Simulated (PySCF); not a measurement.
**C3H7As: runs on many settings**

Which settings matter for C3H7As (`C=CC[AsH2]`)?

The runs use PySCF 2.14.0, with density-fitted response routines of our own; the level of theory stands in each step. All values are computed, except where a source is named. Atoms are numbered from 0 throughout.

## 1. The starting structure

11 atoms, charge 0, multiplicity 1; geometry from: GFN2-xTB.

Bonds of the start (Å): C0–C1 1.32, C1–C2 1.49, C2–As3 2.01, C0–H4 1.08, C0–H5 1.08, C1–H6 1.09, C2–H7 1.09, C2–H8 1.09, As3–H9 1.50, As3–H10 1.50.

## 2. Shielding tensors: WP04/def2-SVPD

What the job is given:

```
{"job": {"kind": "nmr", "xc": "WP04", "basis": "def2-SVPD", "pop": true, "grid": 3, "scf": {"damp": 0.1}}, "charge": 0, "multiplicity": 1}
C     -1.743181     0.432376    -0.502142
C     -0.882625     0.017928     0.411293
C      0.384735    -0.696824     0.113716
As     1.953535     0.494898     0.487805
H     -1.586395     0.248681    -1.553249
H     -2.642757     0.962170    -0.238750
H     -1.069629     0.218667     1.461082
H      0.488411    -1.567414     0.769496
H      0.412817    -1.031563    -0.924427
H      2.918978    -0.389482    -0.253119
H      1.771533     1.313233    -0.757748
```

Level: GIAO WP04/def2-SVPD NMR shielding, non-relativistic, gas phase.

Started as:

```sh
OMP_NUM_THREADS=1 python probes_run.py task.json out
```

One launch serves the whole session: the jobs run in the order shown.

Log:

```text
damping 0.10 in the first 6 cycles
final grid: 131440 points
cycle   1  E = -2368.7914122514  dE = -5.855e-01  |g| = 5.176e-01  |ddm| = 5.429e+00
cycle   2  E = -2368.7842931975  dE =  7.119e-03  |g| = 5.324e-01  |ddm| = 1.626e+00
cycle   3  E = -2368.7589767447  dE =  2.532e-02  |g| = 6.035e-01  |ddm| = 1.558e+00
cycle   4  E = -2368.6946397019  dE =  6.434e-02  |g| = 7.383e-01  |ddm| = 1.782e+00
cycle   5  E = -2368.5683059478  dE =  1.263e-01  |g| = 1.018e+00  |ddm| = 2.342e+00
cycle   6  E = -2367.9796195050  dE =  5.887e-01  |g| = 1.638e+00  |ddm| = 3.406e+00
cycle   7  E = -2365.6739154894  dE =  2.306e+00  |g| = 3.501e+00  |ddm| = 7.980e+00
cycle   8  E = -2368.8018001244  dE = -3.128e+00  |g| = 4.499e-01  |ddm| = 6.383e+00
cycle   9  E = -2368.8374051065  dE = -3.560e-02  |g| = 3.018e-01  |ddm| = 8.417e-01
cycle  10  E = -2368.8620359800  dE = -2.463e-02  |g| = 3.978e-02  |ddm| = 3.966e-01
cycle  11  E = -2368.8624085867  dE = -3.726e-04  |g| = 1.689e-02  |ddm| = 7.635e-02
cycle  12  E = -2368.8624771333  dE = -6.855e-05  |g| = 2.591e-03  |ddm| = 3.006e-02
cycle  13  E = -2368.8624792486  dE = -2.115e-06  |g| = 6.110e-04  |ddm| = 7.270e-03
cycle  14  E = -2368.8624793376  dE = -8.892e-08  |g| = 1.526e-04  |ddm| = 1.416e-03
cycle  15  E = -2368.8624793416  dE = -4.083e-09  |g| = 2.939e-05  |ddm| = 2.643e-04
cycle  16  E = -2368.8624793419  dE = -2.374e-10  |g| = 6.797e-06  |ddm| = 8.929e-05
converged SCF energy = -2368.8624793419

GIAO shielding tensors (ppm)
atom      isotropic    diamagn.    paramagn.     s11        s22        s33       span
  0 C       77.518     269.920    -192.402    -23.057     92.876    162.735    185.792
  1 C       52.102     242.306    -190.204    -58.435     55.962    158.781    217.216
  2 C      157.882     265.505    -107.623    138.539    158.587    176.518     37.979
  3 As    1694.063    2882.475   -1188.412   1527.110   1657.899   1897.181    370.072
  4 H       27.090      41.392     -14.302     23.614     26.433     31.224      7.611
  5 H       27.197      31.650      -4.453     24.555     26.273     30.762      6.207
  6 H       26.101      37.035     -10.934     23.424     25.476     29.403      5.978
  7 H       30.128      30.146      -0.018     25.834     28.614     35.937     10.104
  8 H       29.135      34.883      -5.748     24.640     28.086     34.680     10.040
  9 H       29.077      28.534       0.544     22.699     25.017     39.516     16.817
 10 H       29.600      31.856      -2.256     22.978     26.107     39.713     16.735
```

Run time: 13 s. Hardware: 1 thread of AMD EPYC 9R45, shared host; peak memory 0.81 GiB.

The references, computed at this level on geometries of the same kind, shield at (ppm): 1H TMS 32.16, 13C TMS 184.8. Their shielding less the atom's gives the shift. The references are single molecules in the gas phase. Atoms listed in one row are averaged.

```csv
atoms,environment,σ (ppm),δ (ppm)
C1,alkene CH,52.1,132.7
C0,terminal =CH2 carbon,77.5,107.3
C2,allylic sp3 CH2 bonded to As,157.9,27.0
H6,hydrogen on an alkene CH,26.10,6.06
H4,hydrogen on a terminal =CH2 carbon,27.09,5.07
H5,hydrogen on a terminal =CH2 carbon,27.20,4.96
"H9, H10",hydrogen on an arsenic bonded to C,29.34,2.82
"H7, H8",hydrogen on an allylic sp3 CH2 bonded to As,29.63,2.53
As3,"arsenic bonded to C, 2 H",1694,–
```

The run also stored atomic charges by several schemes (e):

```csv
atoms,IAO,Hirshfeld,ESP fit
C0,-0.33,-0.09,-0.43
C1,-0.14,-0.03,-0.11
C2,-0.43,-0.10,-0.02
As3,0.28,0.16,-0.09
```

Mulliken charges and Mayer bond orders break down with diffuse functions, so they are left out here.

With diffuse functions Mulliken charges and Mayer bond orders lose their meaning; the other schemes are steadier.

## 3. J couplings: KT3/6-31G*

Same as in step 2 but for these lines:

```diff
@@ -1,2 +1,2 @@
-{"job": {"kind": "nmr", "xc": "WP04", "basis": "def2-SVPD", "pop": true, "grid": 3, "scf": {"damp": 0.1}}, "charge": 0, "multiplicity": 1}
+{"job": {"kind": "j", "xc": "KT3", "basis": "6-31G*"}, "charge": 0, "multiplicity": 1}
 C     -1.743181     0.432376    -0.502142
```

Level: KT3/6-31G* indirect spin-spin coupling, non-relativistic, gas phase.

Log:

```text
coarse grid: 40176 points
cycle   1  E = -2364.3457539257  dE = -5.423e-01  |g| = 4.652e-01  |ddm| = 2.995e+00
cycle   2  E = -2364.2894495221  dE =  5.630e-02  |g| = 6.421e-01  |ddm| = 1.340e+00
cycle   3  E = -2364.4040255861  dE = -1.146e-01  |g| = 8.715e-02  |ddm| = 8.313e-01
cycle   4  E = -2364.4062154735  dE = -2.190e-03  |g| = 2.736e-02  |ddm| = 1.307e-01
cycle   5  E = -2364.4063280603  dE = -1.126e-04  |g| = 1.656e-02  |ddm| = 3.945e-02
cycle   6  E = -2364.4064082349  dE = -8.017e-05  |g| = 3.504e-03  |ddm| = 1.858e-02
cycle   7  E = -2364.4064113520  dE = -3.117e-06  |g| = 8.025e-04  |ddm| = 4.449e-03
final grid: 84304 points
cycle   8  E = -2364.4064382266  dE =  1.602e-07  |g| = 1.190e-03  |ddm| = 2.935e-03
cycle   9  E = -2364.4064374445  dE =  7.821e-07  |g| = 2.042e-03  |ddm| = 3.491e-03
cycle  10  E = -2364.4064385911  dE = -1.147e-06  |g| = 4.217e-04  |ddm| = 2.200e-03
cycle  11  E = -2364.4064386431  dE = -5.192e-08  |g| = 4.035e-05  |ddm| = 4.427e-04
cycle  12  E = -2364.4064386435  dE = -4.675e-10  |g| = 7.909e-06  |ddm| = 5.482e-05
converged SCF energy = -2364.4064386435

Indirect spin-spin couplings (Hz)
  i      j    bonds     total        FC       PSO       DSO        SD
  0 C    1 C    1     75.219    82.463    -7.408     0.163         -
  0 C    2 C    2     -1.279    -1.095    -0.170    -0.015         -
  0 C    4 H    1    165.057   164.080     0.268     0.708         -
  0 C    5 H    1    167.873   166.931     0.282     0.660         -
  0 C    6 H    2     -2.040    -0.541    -1.018    -0.481         -
  0 C    7 H    3      9.494     9.682     0.202    -0.390         -
  0 C    8 H    3      5.415     5.607    -0.267     0.075         -
  0 C    9 H    4      0.703     0.959     0.141    -0.397         -
  0 C   10 H    4     -0.480    -0.609    -0.006     0.135         -
  1 C    2 C    1     46.459    47.527    -1.345     0.277         -
  1 C    4 H    2     -4.044    -2.371    -1.223    -0.450         -
  1 C    5 H    2     -3.586    -1.989    -1.111    -0.486         -
  1 C    6 H    1    162.571   161.442     0.115     1.014         -
  1 C    7 H    2     -8.060    -8.011    -0.068     0.019         -
  1 C    8 H    2     -3.587    -3.376    -0.189    -0.021         -
  1 C    9 H    3      6.934     7.400     0.136    -0.602         -
  1 C   10 H    3      0.754     0.685     0.015     0.054         -
  2 C    4 H    3      7.597     7.574    -0.092     0.115         -
  2 C    5 H    3     12.527    12.695     0.235    -0.403         -
  2 C    6 H    2      5.269     5.325    -0.003    -0.053         -
  2 C    7 H    1    154.351   152.419     0.733     1.199         -
  2 C    8 H    1    155.799   153.988     0.601     1.210         -
  2 C    9 H    2     -4.446    -4.471     0.092    -0.067         -
  2 C   10 H    2     -4.522    -4.549     0.117    -0.089         -
  4 H    5 H    2     -3.377    -2.149     2.131    -3.359         -
  4 H    6 H    3     19.530    21.175     1.499    -3.144         -
  4 H    7 H    4     -3.621    -3.169     0.752    -1.204         -
  4 H    9 H    5     -1.134    -0.580     0.237    -0.790         -
  4 H   10 H    5      1.071     0.337    -0.286     1.019         -
  5 H    6 H    3     11.745    12.281    -0.037    -0.499         -
  5 H    7 H    4     -2.673    -2.079     0.958    -1.551         -
  5 H    8 H    4     -1.241    -0.610     0.887    -1.518         -
  5 H    9 H    5     -1.345    -0.315     0.606    -1.635         -
  5 H   10 H    5      0.380     0.369     0.322    -0.311         -
  6 H    7 H    3      5.494     5.261     0.107     0.126         -
  6 H    8 H    3     13.423    14.361     1.622    -2.561         -
  6 H    9 H    4     -2.141    -0.185     0.751    -2.707         -
  6 H   10 H    4     -1.067    -0.285     0.474    -1.256         -
  7 H    8 H    2    -15.847   -15.754     1.352    -1.445         -
  7 H    9 H    3      1.171     1.208     0.093    -0.130         -
  7 H   10 H    3     11.078    13.373     1.098    -3.394         -
  8 H    9 H    3      5.701     4.942    -0.352     1.111         -
  8 H   10 H    3      6.808     6.165    -0.304     0.947         -
  9 H   10 H    2    -22.128   -21.668     0.162    -0.622         -
```

It took 5.2 s on 1 thread of AMD EPYC 9R45, shared host; peak memory 0.4 GiB.

This basis has no tight s functions, so the Fermi-contact terms are rough.

Beyond four bonds or across contacts, the largest of 1 Hz or more: H5–H9 -1.3 Hz, H4–H9 -1.1 Hz, H4–H10 1.1 Hz.

Couplings of 1 Hz or more over one to four bonds, nine at most for each number, with means over like pairs (isotopes 13C, 1H):

```csv
pair,bonds,J (Hz),Fermi contact (Hz),dihedral (°)
C0–H5,1,167.9,166.9,–
C0–H4,1,165.1,164.1,–
C1–H6,1,162.6,161.4,–
C2–H7,1,155.1,153.2,–
C0–C1,1,75.2,82.5,–
C1–C2,1,46.5,47.5,–
H9–H10,2,-22.1,-21.7,–
H7–H8,2,-15.8,-15.8,–
C1–H7,2,-5.8,-5.7,–
C2–H6,2,5.3,5.3,–
C2–H9,2,-4.5,-4.5,–
C1–H4,2,-4.0,-2.4,–
C1–H5,2,-3.6,-2.0,–
H4–H5,2,-3.4,-2.1,–
C0–H6,2,-2.0,-0.5,–
H4–H6,3,19.5,21.2,-180
C2–H5,3,12.5,12.7,-179
H5–H6,3,11.7,12.3,-1
H6–H7,3,9.5,9.8,–
C2–H4,3,7.6,7.6,2
C0–H7,3,7.5,7.6,–
H7–H9,3,6.2,6.4,–
C1–H9,3,3.8,4.0,–
H5–H7,4,-2.0,-1.3,–
H4–H7,4,-1.8,-1.6,–
H6–H9,4,-1.6,-0.2,–
```

Means hide unlike values in this fixed geometry: C1–H7 from -8.1 to -3.6 Hz; H6–H7 from 5.5 to 13.4 Hz; C0–H7 from 5.4 to 9.5 Hz. They hold only if the pairs exchange fast.

The spin-dipole term was not solved, so all couplings lack that part.

The response was solved for the nuclei of C, H alone, so couplings that need other nuclei can be missing.

Quadrupole couplings from the field gradients of the same density:

```csv
atom,isotope,eQq/h (MHz),η
As3,75As,-146.8,0.18
```

Joined with the shifts from before (WP04/def2-SVPD, unscaled), the couplings predict the line list below for 300 MHz. Couplings to quadrupolar nuclei are left out.

1H NMR δ 6.06 (m, 1H), 5.07 (ddt, J = 19.5, 3.4, 1.8 Hz, 1H), 4.96 (ddt, J = 11.7, 3.4, 2.0 Hz, 1H), 2.82 (td, J = 6.2, 1.6 Hz, 2H), 2.53 (dtt, J = 9.5, 6.2, 1.9 Hz, 2H). The letters are first-order; like nuclei with unlike couplings give more lines.

(Continued in part 2 of 2.)
